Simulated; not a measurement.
**AlH3S (SMILES [AlH2][SH]) at PBE0/STO-3G**

Aim: the electronic atomisation energy of AlH3S at PBE0/STO-3G, from 4 runs. 

The results are computed with an electronic-structure code.

52 further runs of the same task are left out: 52 set aside as unsound or not needed.

## Step 1: The structure to begin with

The species is AlH3S (5 atoms), meant as a singlet with charge 0. SMILES: `[AlH2][SH]`. Geometry: relaxed at PBE0-D4/def2-TZVP.

Bond lengths: Al1–S2 2.181 Å, Al1–H3 1.579 Å, Al1–H4 1.581 Å, S2–H5 1.344 Å. Angles: Al1–S2–H5 93.7°, S2–Al1–H3 116.5°, S2–Al1–H4 118.9°, H3–Al1–H4 124.6°.

## Step 2: A single-point energy at PBE0/STO-3G

Input file job.yaml:

```yaml
crystal:
  periodic: [false, false, false]
  atoms:
    - {symbol: Al, position_ang: [-0.616100, -0.064200, -0.181700]}
    - {symbol: S, position_ang: [1.129100, -0.343100, 1.096600]}
    - {symbol: H, position_ang: [-1.981700, -0.650100, 0.351100]}
    - {symbol: H, position_ang: [-0.441100, 0.696000, -1.556400]}
    - {symbol: H, position_ang: [1.959700, 0.287800, 0.249000]}
basis:
  gaussian:
    orbitals: STO-3G
hamiltonian:
  xc: {name: PBE0}
accuracy: high
```

The run is started by

```bash
dft run job.yaml --threads 1 --pin off --max-ram 2610MiB --events-out events.jsonl --progress --plain --runs-dir runs
```

What it wrote:

```text
Warning: RAYON_NUM_THREADS=1 ignored (pool sized by the plan → 1); use --threads N
Functional definition: PBE0
  name "PBE0"
  parameter a = 0.25
  parameter kappa = 0.804
  parameter beta = 0.06672455060314922
  exchange = (1 - a)*pbe_x(kappa = kappa, mu = beta*pi^2/3) + a*exact_x
  correlation = pbe_c(beta = beta)
363 factors; integrals over basis functions are off by at most 8.9e-9 eV
mean field evaluation 1: about -17273.5885 eV, gradient 2.0e1 eV
mean field evaluation 2: about -17273.7307 eV, gradient 1.9e1 eV
mean field evaluation 4: about -17275.0896 eV, gradient 2.5e-1 eV
mean field evaluation 8: about -17275.0523 eV, gradient 5.3e-3 eV
mean field evaluation 16: about -17275.0523 eV, gradient 5.9e-8 eV
mean field -17275.05226177 eV, -634.8464611690 hartree, gradient 5.9e-8 eV, S^2 0.000000; 0 other end points of the search recorded, 0 dependent functions left out
reference -17275.05226315 eV, -634.8464612197 hartree; 16, 16 occupied and 5, 5 virtual orbitals, 363 factors
Total energy: -17275.05226315 eV, -634.8464612197 hartree
```

Run time: 1.2 s. Hardware: 1 thread of Arm Neoverse V1, shared host; peak memory 0.097 GiB.

## Step 3: The Al atom

Input file job.yaml:

```yaml
crystal:
  periodic: [false, false, false]
  atoms:
    - symbol: Al
      position_ang: [0.000000, 0.000000, 0.000000]
basis:
  gaussian:
    orbitals: STO-3G
magnetization:
  spin_polarized: true
  initial_magnetization: 1
hamiltonian:
  xc: {name: PBE0}
accuracy: high
```

The run is started by

```bash
dft run job.yaml --threads 1 --pin off --max-ram 2610MiB --events-out events.jsonl --progress --plain --runs-dir runs
```

What it wrote, cut to the lines that bear on the results:

```text
Warning: RAYON_NUM_THREADS=1 ignored (pool sized by the plan → 1); use --threads N
[... 7 set-up lines as earlier in the session ...]
42 factors; integrals over basis functions are off by at most 1.7e-9 eV
mean field evaluation 1: about -6509.1581 eV, gradient 6.0e-1 eV
mean field evaluation 2: about -6509.1593 eV, gradient 9.3e-2 eV
mean field evaluation 4: about -6509.1590 eV, gradient 4.2e-3 eV
mean field evaluation 8: about -6509.1590 eV, gradient 1.4e-8 eV
mean field -6509.15898802 eV, -239.2071807434 hartree, gradient 1.4e-8 eV, S^2 0.750001; 0 other end points of the search recorded, 0 dependent functions left out
reference -6509.15898917 eV, -239.2071807855 hartree; 7, 6 occupied and 2, 3 virtual orbitals, 42 factors
Total energy: -6509.15898917 eV, -239.2071807855 hartree
```

Run time: 0.4 s. Hardware: 1 thread of Arm Neoverse V1, shared host.

## Step 4: The H atom, same level

Input file input.yaml:

```yaml
crystal:
  periodic: [false, false, false]
  atoms:
    - {symbol: H, position_ang: [0.000000, 0.000000, 0.000000]}
basis:
  gaussian:
    orbitals: STO-3G
hamiltonian:
  xc: {name: PBE0}
magnetization:
  spin_polarized: true
  initial_magnetization: 1
accuracy: high
```

Run the same way, it converges to -0.46651 Eh (log not shown).

## Step 5: The S atom at the same level

Input file job.yaml:

```yaml
crystal:
  periodic: [false, false, false]
  atoms:
    - symbol: S
      position_ang: [0.000000, 0.000000, 0.000000]
basis:
  gaussian:
    orbitals: STO-3G
magnetization:
  spin_polarized: true
  initial_magnetization: 2
hamiltonian:
  xc: pbe0
accuracy: high
```

Run the same way, it converges to -393.54590 Eh (log not shown).

## Step 6: Outcome

Level: PBE0/STO-3G.

| quantity | value |
| --- | --- |
| molecule: total energy | -634.84646 Eh |
| Al atom: total energy | -239.20718 Eh |
| Al atom: ⟨S²⟩ | 0.750 |
| H atom: total energy | -0.46651 Eh |
| H atom: ⟨S²⟩ | 0.750 |
| S atom: total energy | -393.54590 Eh |
| S atom: ⟨S²⟩ | 2.000 |
| electronic atomisation energy | 18.881 eV |

What this shows: Taking the molecule apart into free atoms costs 18.88 eV (435 kcal/mol), before zero-point energy and without spin-orbit coupling. In a minimal basis such a difference can be off by several eV, whatever the method.
